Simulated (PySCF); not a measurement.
# C3H6BFO2: core binding energies at several levels of theory, part 2 of 4

PySCF 2.14.0. Atoms count from 0. Earlier steps stand in the parts before.

## Step 4: Core-electron binding energies: PBE0, X2C

Job settings and geometry (Å):

```
{"job": {"kind": "xps", "xc": "PBE0"}, "charge": 0, "multiplicity": 1}
F     -0.148001     0.454879    -1.986892
C      0.757855     0.350033    -0.961014
C      0.464915    -0.920816    -0.191233
C     -0.893776    -0.792369     0.469341
O     -0.986105     0.400488     1.223112
B     -0.237581     1.476899     0.894551
O      0.644454     1.471269    -0.157303
H      1.763636     0.356866    -1.411470
H      1.255045    -1.071015     0.561936
H      0.484469    -1.780854    -0.876605
H     -1.088341    -1.636487     1.147373
H     -1.683560    -0.787717    -0.299934
H     -0.324392     2.477478     1.557017
```

With the program's defaults for keys left out, this is: delta-SCF UKS PBE0, pcX-2 on the ionised atom, pcseg-1 elsewhere, spin-free X2C.

Standard output:

```text
ground state, core basis on atom 0 (F), 159 functions
  cycle   1  E = -392.83541920  |g| = 8.37e-01
  cycle   2  E = -392.71507753  |g| = 1.20e+00
  cycle   3  E = -392.95780750  |g| = 7.30e-02
  cycle   4  E = -392.95854152  |g| = 4.23e-02
  cycle   5  E = -392.95887753  |g| = 1.15e-02
  cycle   6  E = -392.95889973  |g| = 3.82e-03
  cycle   7  E = -392.95890268  |g| = 1.73e-04
  E(ground) = -392.95854924 Eh
hole in F 1s of atom 0
  cycle   1  E = -366.63158565  |g| = 2.60e+00
  cycle   2  E = -366.66811786  |g| = 2.06e+00
  cycle   3  E = -367.49025915  |g| = 3.68e-01
  cycle   4  E = -367.50342211  |g| = 2.87e-01
  cycle   5  E = -367.53381748  |g| = 3.07e-02
  cycle   6  E = -367.53408488  |g| = 1.57e-02
  cycle   7  E = -367.53417959  |g| = 3.80e-03
  cycle   8  E = -367.53418371  |g| = 1.10e-03
  cycle   9  E = -367.53418513  |g| = 2.58e-04
  E(ion) = -367.53391714 Eh   <S^2> = 0.7556   hole on atom = 1.000   binding energy = 691.839 eV
ground state, core basis on atom 1 (C), 159 functions
  cycle   1  E = -392.91457550  |g| = 9.44e-02
  cycle   2  E = -392.91355707  |g| = 1.10e-01
  cycle   3  E = -392.91544071  |g| = 1.56e-02
  cycle   4  E = -392.91547698  |g| = 4.91e-03
  cycle   5  E = -392.91548237  |g| = 5.95e-04
  cycle   6  E = -392.91548145  |g| = 1.62e-04
  E(ground) = -392.91520568 Eh
hole in C 1s of atom 1
  cycle   1  E = -381.55302874  |g| = 1.51e+00
  cycle   2  E = -380.10798940  |g| = 2.30e+00
  cycle   3  E = -382.00981731  |g| = 4.41e-01
  cycle   4  E = -382.06173366  |g| = 2.97e-01
  cycle   5  E = -382.09242005  |g| = 7.56e-02
  cycle   6  E = -382.09449272  |g| = 1.91e-02
  cycle   7  E = -382.09464118  |g| = 8.09e-03
  cycle   8  E = -382.09467251  |g| = 3.36e-03
  cycle   9  E = -382.09468198  |g| = 1.44e-03
  cycle  10  E = -382.09468366  |g| = 6.45e-04
  cycle  11  E = -382.09468357  |g| = 2.02e-04
  E(ion) = -382.09440939 Eh   <S^2> = 0.7660   hole on atom = 1.000   binding energy = 294.449 eV
ground state, core basis on atom 2 (C), 159 functions
  cycle   1  E = -392.90956794  |g| = 6.01e-02
  cycle   2  E = -392.90956346  |g| = 2.02e-02
  cycle   3  E = -392.90958316  |g| = 1.79e-02
  cycle   4  E = -392.90964905  |g| = 2.99e-03
  cycle   5  E = -392.90965054  |g| = 3.65e-04
  E(ground) = -392.90932003 Eh
hole in C 1s of atom 2
  cycle   1  E = -381.66316255  |g| = 1.52e+00
  cycle   2  E = -381.22231558  |g| = 1.68e+00
  cycle   3  E = -382.17465361  |g| = 3.16e-01
  cycle   4  E = -382.20240475  |g| = 1.75e-01
  cycle   5  E = -382.21277971  |g| = 2.40e-02
  cycle   6  E = -382.21299346  |g| = 7.85e-03
  cycle   7  E = -382.21301702  |g| = 3.08e-03
  cycle   8  E = -382.21302327  |g| = 1.20e-03
  cycle   9  E = -382.21302333  |g| = 5.51e-04
  cycle  10  E = -382.21302388  |g| = 1.70e-04
  E(ion) = -382.21262382 Eh   <S^2> = 0.7627   hole on atom = 1.000   binding energy = 291.072 eV
ground state, core basis on atom 3 (C), 159 functions
  cycle   1  E = -392.91124377  |g| = 6.05e-02
  cycle   2  E = -392.91123024  |g| = 2.27e-02
  cycle   3  E = -392.91127297  |g| = 1.79e-02
  cycle   4  E = -392.91133934  |g| = 2.21e-03
  cycle   5  E = -392.91133942  |g| = 2.94e-04
  E(ground) = -392.91095695 Eh
hole in C 1s of atom 3
  cycle   1  E = -381.62152670  |g| = 1.51e+00
  cycle   2  E = -380.93471402  |g| = 1.85e+00
  cycle   3  E = -382.13124255  |g| = 3.00e-01
  cycle   4  E = -382.16709704  |g| = 7.69e-02
  cycle   5  E = -382.16887746  |g| = 4.39e-02
  cycle   6  E = -382.16957504  |g| = 7.94e-03
  cycle   7  E = -382.16960437  |g| = 3.20e-03
  cycle   8  E = -382.16961072  |g| = 1.89e-03
  cycle   9  E = -382.16961386  |g| = 6.68e-04
  cycle  10  E = -382.16961451  |g| = 1.66e-04
  E(ion) = -382.16923221 Eh   <S^2> = 0.7650   hole on atom = 1.000   binding energy = 292.297 eV
ground state, core basis on atom 4 (O), 159 functions
  cycle   1  E = -392.93745182  |g| = 9.18e-02
  cycle   2  E = -392.93724860  |g| = 4.60e-02
  cycle   3  E = -392.93726745  |g| = 4.53e-02
  cycle   4  E = -392.93760627  |g| = 3.58e-03
  cycle   5  E = -392.93760855  |g| = 6.20e-04
  cycle   6  E = -392.93760901  |g| = 1.63e-04
  E(ground) = -392.93732128 Eh
hole in O 1s of atom 4
  cycle   1  E = -372.33977859  |g| = 2.24e+00
  cycle   2  E = -372.04162737  |g| = 2.10e+00
  cycle   3  E = -373.11229196  |g| = 3.73e-01
  cycle   4  E = -373.13246182  |g| = 2.60e-01
  cycle   5  E = -373.15749220  |g| = 4.01e-02
  cycle   6  E = -373.15800906  |g| = 1.16e-02
  cycle   7  E = -373.15806460  |g| = 2.30e-03
  cycle   8  E = -373.15806653  |g| = 1.23e-03
  cycle   9  E = -373.15806705  |g| = 4.11e-04
  E(ion) = -373.15775719 Eh   <S^2> = 0.7581   hole on atom = 1.000   binding energy = 538.229 eV
ground state, core basis on atom 5 (B), 159 functions
  cycle   1  E = -392.90749326  |g| = 7.07e-02
  cycle   2  E = -392.90672772  |g| = 8.55e-02
  cycle   3  E = -392.90799711  |g| = 1.57e-02
  cycle   4  E = -392.90803761  |g| = 6.06e-03
  cycle   5  E = -392.90804403  |g| = 9.09e-04
  cycle   6  E = -392.90804380  |g| = 1.21e-04
  E(ground) = -392.90755779 Eh
hole in B 1s of atom 5
  cycle   1  E = -385.27052767  |g| = 1.18e+00
  cycle   2  E = -384.71317282  |g| = 1.46e+00
  cycle   3  E = -385.59594319  |g| = 3.82e-01
  cycle   4  E = -385.64501870  |g| = 2.23e-01
  cycle   5  E = -385.66259299  |g| = 7.86e-02
  cycle   6  E = -385.66477828  |g| = 2.61e-02
  cycle   7  E = -385.66505718  |g| = 6.95e-03
  cycle   8  E = -385.66508166  |g| = 2.56e-03
  cycle   9  E = -385.66509134  |g| = 1.21e-03
  cycle  10  E = -385.66509588  |g| = 7.92e-04
  cycle  11  E = -385.66509602  |g| = 3.03e-04
  E(ion) = -385.66463221 Eh   <S^2> = 0.7711   hole on atom = 1.000   binding energy = 197.090 eV
ground state, core basis on atom 6 (O), 159 functions
  cycle   1  E = -392.93749343  |g| = 9.21e-02
  cycle   2  E = -392.93730119  |g| = 4.48e-02
  cycle   3  E = -392.93728644  |g| = 4.64e-02
  cycle   4  E = -392.93765207  |g| = 3.25e-03
  cycle   5  E = -392.93765446  |g| = 6.66e-04
  cycle   6  E = -392.93765314  |g| = 1.57e-04
  E(ground) = -392.93731213 Eh
hole in O 1s of atom 6
  cycle   1  E = -372.33600836  |g| = 2.24e+00
  cycle   2  E = -371.99335560  |g| = 2.13e+00
  cycle   3  E = -373.08623945  |g| = 4.41e-01
  cycle   4  E = -373.11396271  |g| = 3.21e-01
  cycle   5  E = -373.15063925  |g| = 4.20e-02
  cycle   6  E = -373.15114339  |g| = 1.94e-02
  cycle   7  E = -373.15127504  |g| = 3.29e-03
  cycle   8  E = -373.15127795  |g| = 1.45e-03
  cycle   9  E = -373.15127970  |g| = 3.08e-04
  E(ion) = -373.15089773 Eh   <S^2> = 0.7579   hole on atom = 1.000   binding energy = 538.416 eV
```

It took 60 s on 1 thread of Arm Neoverse V1, shared host; peak memory 0.72 GiB.

The holes in one table. −ε is the ground-state orbital energy:

```tsv
hole	stands for	environment	ΔSCF (eV)	−ε (eV)	⟨S²⟩
F1s on F0	F0	fluorine on an sp3 carbon	691.84	674.6	0.756
C1s on C1	C1	sp3 CH bonded to F and O	294.45	282.2	0.766
C1s on C2	C2	sp3 CH2 in a ring	291.07	279.0	0.763
C1s on C3	C3	sp3 CH2 bonded to O	292.30	280.2	0.765
O1s on O4	O4	oxygen bonded to C, B, in a 6-membered ring	538.23	523.7	0.758
B1s on B5	B5	boron bonded to 2 O, H, in a 6-membered ring	197.09	185.7	0.771
O1s on O6	O6	oxygen bonded to C, B, in a 6-membered ring	538.42	523.8	0.758
```

## Step 5: Core-electron binding energies: PBE, X2C

Same as in step 4 but for these lines:

```diff
@@ -1,2 +1,2 @@
-{"job": {"kind": "xps", "xc": "PBE0"}, "charge": 0, "multiplicity": 1}
+{"job": {"kind": "xps", "xc": "PBE"}, "charge": 0, "multiplicity": 1}
 F     -0.148001     0.454879    -1.986892
```

Level: delta-SCF UKS PBE, pcX-2 on the ionised atom, pcseg-1 elsewhere, spin-free X2C.

Standard output:

```text
ground state, core basis on atom 0 (F), 159 functions
  cycle   1  E = -392.79265958  |g| = 9.16e-01
  cycle   2  E = -392.40951860  |g| = 1.73e+00
  cycle   3  E = -392.93783411  |g| = 1.57e-01
  cycle   4  E = -392.94194023  |g| = 8.60e-02
  cycle   5  E = -392.94326450  |g| = 2.80e-02
  cycle   6  E = -392.94339543  |g| = 9.96e-03
  cycle   7  E = -392.94341802  |g| = 1.34e-03
  cycle   8  E = -392.94341721  |g| = 6.32e-04
  cycle   9  E = -392.94341747  |g| = 1.62e-04
  E(ground) = -392.94292142 Eh
hole in F 1s of atom 0
  cycle   1  E = -366.62215439  |g| = 2.62e+00
  cycle   2  E = -365.88192861  |g| = 2.59e+00
  cycle   3  E = -367.25719549  |g| = 8.18e-01
  cycle   4  E = -367.40249677  |g| = 5.81e-01
  cycle   5  E = -367.52449488  |g| = 1.01e-01
  cycle   6  E = -367.52750750  |g| = 5.13e-02
  cycle   7  E = -367.52858157  |g| = 1.24e-02
  cycle   8  E = -367.52863048  |g| = 4.41e-03
  cycle   9  E = -367.52863823  |g| = 8.97e-04
  cycle  10  E = -367.52863899  |g| = 2.39e-04
  E(ion) = -367.52827238 Eh   <S^2> = 0.7545   hole on atom = 1.000   binding energy = 691.568 eV
ground state, core basis on atom 1 (C), 159 functions
  cycle   1  E = -392.89882051  |g| = 1.03e-01
  cycle   2  E = -392.89624970  |g| = 1.45e-01
  cycle   3  E = -392.89958173  |g| = 3.07e-02
  cycle   4  E = -392.89970881  |g| = 1.26e-02
  cycle   5  E = -392.89973873  |g| = 1.85e-03
  cycle   6  E = -392.89973997  |g| = 5.23e-04
  cycle   7  E = -392.89973900  |g| = 1.31e-04
  E(ground) = -392.89934137 Eh
hole in C 1s of atom 1
  cycle   1  E = -381.55616147  |g| = 1.52e+00
  cycle   2  E = -376.47885031  |g| = 3.45e+00
  cycle   3  E = -381.66009904  |g| = 1.02e+00
  cycle   4  E = -381.95540927  |g| = 6.45e-01
  cycle   5  E = -382.08744770  |g| = 1.74e-01
  cycle   6  E = -382.09646275  |g| = 1.03e-01
  cycle   7  E = -382.10036874  |g| = 2.73e-02
  cycle   8  E = -382.10063124  |g| = 5.80e-03
  cycle   9  E = -382.10064682  |g| = 1.75e-03
  cycle  10  E = -382.10064740  |g| = 5.43e-04
  cycle  11  E = -382.10064718  |g| = 1.36e-04
  E(ion) = -382.10025299 Eh   <S^2> = 0.7626   hole on atom = 1.000   binding energy = 293.858 eV
ground state, core basis on atom 2 (C), 159 functions
  cycle   1  E = -392.89401645  |g| = 7.47e-02
  cycle   2  E = -392.89388467  |g| = 3.40e-02
  cycle   3  E = -392.89382488  |g| = 3.87e-02
  cycle   4  E = -392.89411295  |g| = 8.06e-03
  cycle   5  E = -392.89412356  |g| = 1.24e-03
  cycle   6  E = -392.89412431  |g| = 5.56e-04
  cycle   7  E = -392.89412588  |g| = 5.70e-05
  E(ground) = -392.89368537 Eh
hole in C 1s of atom 2
  cycle   1  E = -381.66150480  |g| = 1.53e+00
  cycle   2  E = -380.45427972  |g| = 2.21e+00
  cycle   3  E = -382.12330753  |g| = 4.82e-01
  cycle   4  E = -382.16294418  |g| = 3.77e-01
  cycle   5  E = -382.21206418  |g| = 5.67e-02
  cycle   6  E = -382.21298088  |g| = 3.25e-02
  cycle   7  E = -382.21337361  |g| = 5.02e-03
  cycle   8  E = -382.21338326  |g| = 2.06e-03
  cycle   9  E = -382.21338431  |g| = 7.74e-04
  cycle  10  E = -382.21338446  |g| = 3.02e-04
  E(ion) = -382.21285741 Eh   <S^2> = 0.7604   hole on atom = 1.000   binding energy = 290.640 eV
ground state, core basis on atom 3 (C), 159 functions
  cycle   1  E = -392.89577680  |g| = 7.48e-02
  cycle   2  E = -392.89562309  |g| = 3.58e-02
  cycle   3  E = -392.89563348  |g| = 3.55e-02
  cycle   4  E = -392.89589432  |g| = 4.92e-03
  cycle   5  E = -392.89589793  |g| = 8.73e-04
  cycle   6  E = -392.89589853  |g| = 3.64e-04
  E(ground) = -392.89539091 Eh
hole in C 1s of atom 3
  cycle   1  E = -381.62075540  |g| = 1.52e+00
  cycle   2  E = -379.44433593  |g| = 2.60e+00
  cycle   3  E = -382.02225435  |g| = 5.73e-01
  cycle   4  E = -382.07129373  |g| = 5.19e-01
  cycle   5  E = -382.16284463  |g| = 1.40e-01
  cycle   6  E = -382.16978083  |g| = 5.39e-02
  cycle   7  E = -382.17079934  |g| = 1.73e-02
  cycle   8  E = -382.17091009  |g| = 3.89e-03
  cycle   9  E = -382.17091680  |g| = 1.04e-03
  cycle  10  E = -382.17091780  |g| = 4.18e-04
  E(ion) = -382.17041264 Eh   <S^2> = 0.7621   hole on atom = 1.000   binding energy = 291.842 eV
ground state, core basis on atom 4 (O), 159 functions
  cycle   1  E = -392.92139844  |g| = 1.15e-01
  cycle   2  E = -392.92051202  |g| = 8.00e-02
  cycle   3  E = -392.92019855  |g| = 9.09e-02
  cycle   4  E = -392.92159970  |g| = 9.70e-03
  cycle   5  E = -392.92162021  |g| = 1.54e-03
  cycle   6  E = -392.92162077  |g| = 5.01e-04
  cycle   7  E = -392.92162168  |g| = 1.03e-04
  E(ground) = -392.92121624 Eh
hole in O 1s of atom 4
  cycle   1  E = -372.33210834  |g| = 2.25e+00
  cycle   2  E = -371.26735050  |g| = 2.62e+00
  cycle   3  E = -372.98731154  |g| = 6.53e-01
  cycle   4  E = -372.98950699  |g| = 6.41e-01
  cycle   5  E = -373.14617202  |g| = 1.26e-01
  cycle   6  E = -373.15141240  |g| = 4.84e-02
  cycle   7  E = -373.15235212  |g| = 9.94e-03
  cycle   8  E = -373.15237605  |g| = 5.30e-03
  cycle   9  E = -373.15238653  |g| = 6.90e-04
  cycle  10  E = -373.15238673  |g| = 1.67e-04
  E(ion) = -373.15194111 Eh   <S^2> = 0.7565   hole on atom = 1.000   binding energy = 537.949 eV
ground state, core basis on atom 5 (B), 159 functions
  cycle   1  E = -392.89233796  |g| = 8.00e-02
  cycle   2  E = -392.89015896  |g| = 1.23e-01
  cycle   3  E = -392.89277274  |g| = 3.06e-02
  cycle   4  E = -392.89290575  |g| = 1.54e-02
  cycle   5  E = -392.89295108  |g| = 2.52e-03
  cycle   6  E = -392.89295108  |g| = 3.99e-04
  E(ground) = -392.89230383 Eh
hole in B 1s of atom 5
  cycle   1  E = -385.27031520  |g| = 1.18e+00
  cycle   2  E = -382.84695552  |g| = 2.24e+00
  cycle   3  E = -385.41130231  |g| = 8.05e-01
  cycle   4  E = -385.62222692  |g| = 3.45e-01
  cycle   5  E = -385.64338359  |g| = 2.73e-01
  cycle   6  E = -385.66594827  |g| = 1.30e-01
  cycle   7  E = -385.67192074  |g| = 4.64e-02
  cycle   8  E = -385.67278942  |g| = 7.58e-03
  cycle   9  E = -385.67280635  |g| = 3.92e-03
  cycle  10  E = -385.67281297  |g| = 8.82e-04
  cycle  11  E = -385.67281308  |g| = 2.33e-04
  E(ion) = -385.67218577 Eh   <S^2> = 0.7695   hole on atom = 1.000   binding energy = 196.469 eV
ground state, core basis on atom 6 (O), 159 functions
  cycle   1  E = -392.92131259  |g| = 1.16e-01
  cycle   2  E = -392.92034753  |g| = 8.25e-02
  cycle   3  E = -392.92002383  |g| = 9.37e-02
  cycle   4  E = -392.92156109  |g| = 9.58e-03
  cycle   5  E = -392.92158106  |g| = 2.20e-03
  cycle   6  E = -392.92158090  |g| = 4.64e-04
  E(ground) = -392.92111322 Eh
hole in O 1s of atom 6
  cycle   1  E = -372.32971709  |g| = 2.25e+00
  cycle   2  E = -371.16180059  |g| = 2.68e+00
  cycle   3  E = -372.91605502  |g| = 7.82e-01
  cycle   4  E = -372.97856240  |g| = 6.73e-01
  cycle   5  E = -373.14097190  |g| = 1.31e-01
  cycle   6  E = -373.14541231  |g| = 7.81e-02
  cycle   7  E = -373.14747217  |g| = 1.24e-02
  cycle   8  E = -373.14752259  |g| = 5.05e-03
  cycle   9  E = -373.14753482  |g| = 5.98e-04
  cycle  10  E = -373.14753509  |g| = 1.97e-04
  E(ion) = -373.14700867 Eh   <S^2> = 0.7565   hole on atom = 1.000   binding energy = 538.081 eV
```

It took 32 s on 1 thread of Arm Neoverse V1, shared host; peak memory 0.6 GiB.

The holes in one table. −ε is the ground-state orbital energy:

```tsv
hole	stands for	environment	ΔSCF (eV)	−ε (eV)	⟨S²⟩
F1s on F0	F0	fluorine on an sp3 carbon	691.57	660.6	0.755
C1s on C1	C1	sp3 CH bonded to F and O	293.86	272.8	0.763
C1s on C2	C2	sp3 CH2 in a ring	290.64	269.8	0.760
C1s on C3	C3	sp3 CH2 bonded to O	291.84	270.9	0.762
O1s on O4	O4	oxygen bonded to C, B, in a 6-membered ring	537.95	511.3	0.757
B1s on B5	B5	boron bonded to 2 O, H, in a 6-membered ring	196.47	178.0	0.770
O1s on O6	O6	oxygen bonded to C, B, in a 6-membered ring	538.08	511.3	0.756
```

[end of part 2 of 4]
